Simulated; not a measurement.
Debugging the interaction energy of a dimer with the counterpoise correction of ClFSi, SMILES F[Si]Cl (unnamed code through its Python package).

`dimer_clfsi.py`:
```python
"""Binding of a ClFSi dimer at a trial geometry."""

import dft as az

FIRST = [
    ("F", (0.6438, -1.3274, 0.1998)),
    ("Si", (-0.5613, -0.3012, -0.3369)),
    ("Cl", (-0.0824, 1.6286, 0.137)),
]
SECOND = [
    ("F", (-4.5742, -0.6533, 3.4249)),
    ("Si", (-3.087, -1.2148, 2.9089)),
    ("Cl", (-3.3485, -2.5597, 1.392)),
]

def energy(atoms, ghosts=()):
    molecule = az.Crystal.molecule()
    for symbol, xyz in atoms:
        molecule = molecule.atom(symbol, xyz)
    calc = (
        molecule.calculation()
        .basis(gaussian="def2-SVPD")
        .functional("r2scan", dispersion="d4")
    )
    deck = calc.input()
    if ghosts:
        deck = deck.set(az.key.basis.gaussian.ghost_atoms, [{"symbol": s, "position_ang": list(xyz)} for s, xyz in ghosts])
    return az.Session.from_dict(deck).plan().execute().report()["free_energy_ev"]

# monomers in their own basis and in the basis of the dimer
both = energy(FIRST + SECOND)
alone = energy(FIRST) + energy(SECOND)
ghosted = energy(FIRST, SECOND) + energy(SECOND, FIRST)
print(f"dimer {both:.6f} eV")
print(f"interaction, uncorrected   {(both - alone):8.3f} eV")
print(f"interaction, counterpoise  {(both - ghosted):8.3f} eV")
print(f"basis-set superposition    {(alone - ghosted):8.3f} eV")
```

```console
$ python dimer_clfsi.py
Traceback (most recent call last):
  File "dimer_clfsi.py", line 31, in <module>
    both = energy(FIRST + SECOND)
  File "dimer_clfsi.py", line 28, in energy
    return az.Session.from_dict(deck).plan().execute().report()["free_energy_ev"]
           ~~~~~~~~~~~~~~~~~~~~~~~~~~~~~~~~~~~~~~~~~~~~~~~~~~^^
TypeError: 'dict' object is not callable
$ echo $?
1
```

What is wrong, and how is it mended?

The fault: report is a dict, not a method. The change:

```diff
--- before
+++ after
@@ -27,3 +27,3 @@
         deck = deck.set(az.key.basis.gaussian.ghost_atoms, [{"symbol": s, "position_ang": list(xyz)} for s, xyz in ghosts])
-    return az.Session.from_dict(deck).plan().execute().report()["free_energy_ev"]
+    return az.Session.from_dict(deck).plan().execute().report["free_energy_ev"]
```

The mended script runs so:

```console
$ python dimer_clfsi.py
dimer -46216.245903 eV
interaction, uncorrected     -0.053 eV
interaction, counterpoise    -0.030 eV
basis-set superposition       0.024 eV
```

Caveats:
- Total energies depend on the basis set; only differences at equal settings carry meaning.
- The dimer is a generated trial pose of unrelaxed monomers, not a minimum, so the figure is no binding energy, and the basis set is small.

Timing: 8 timed runs behind this (inputs of 3 to 6 atoms; 1 unconverged or failed) lasted 3 to 39 s of wall time each (median 12 s), on one thread of Intel Xeon Platinum 8259CL (Skylake/Cascade Lake). The machines were shared, and the program was a development build.
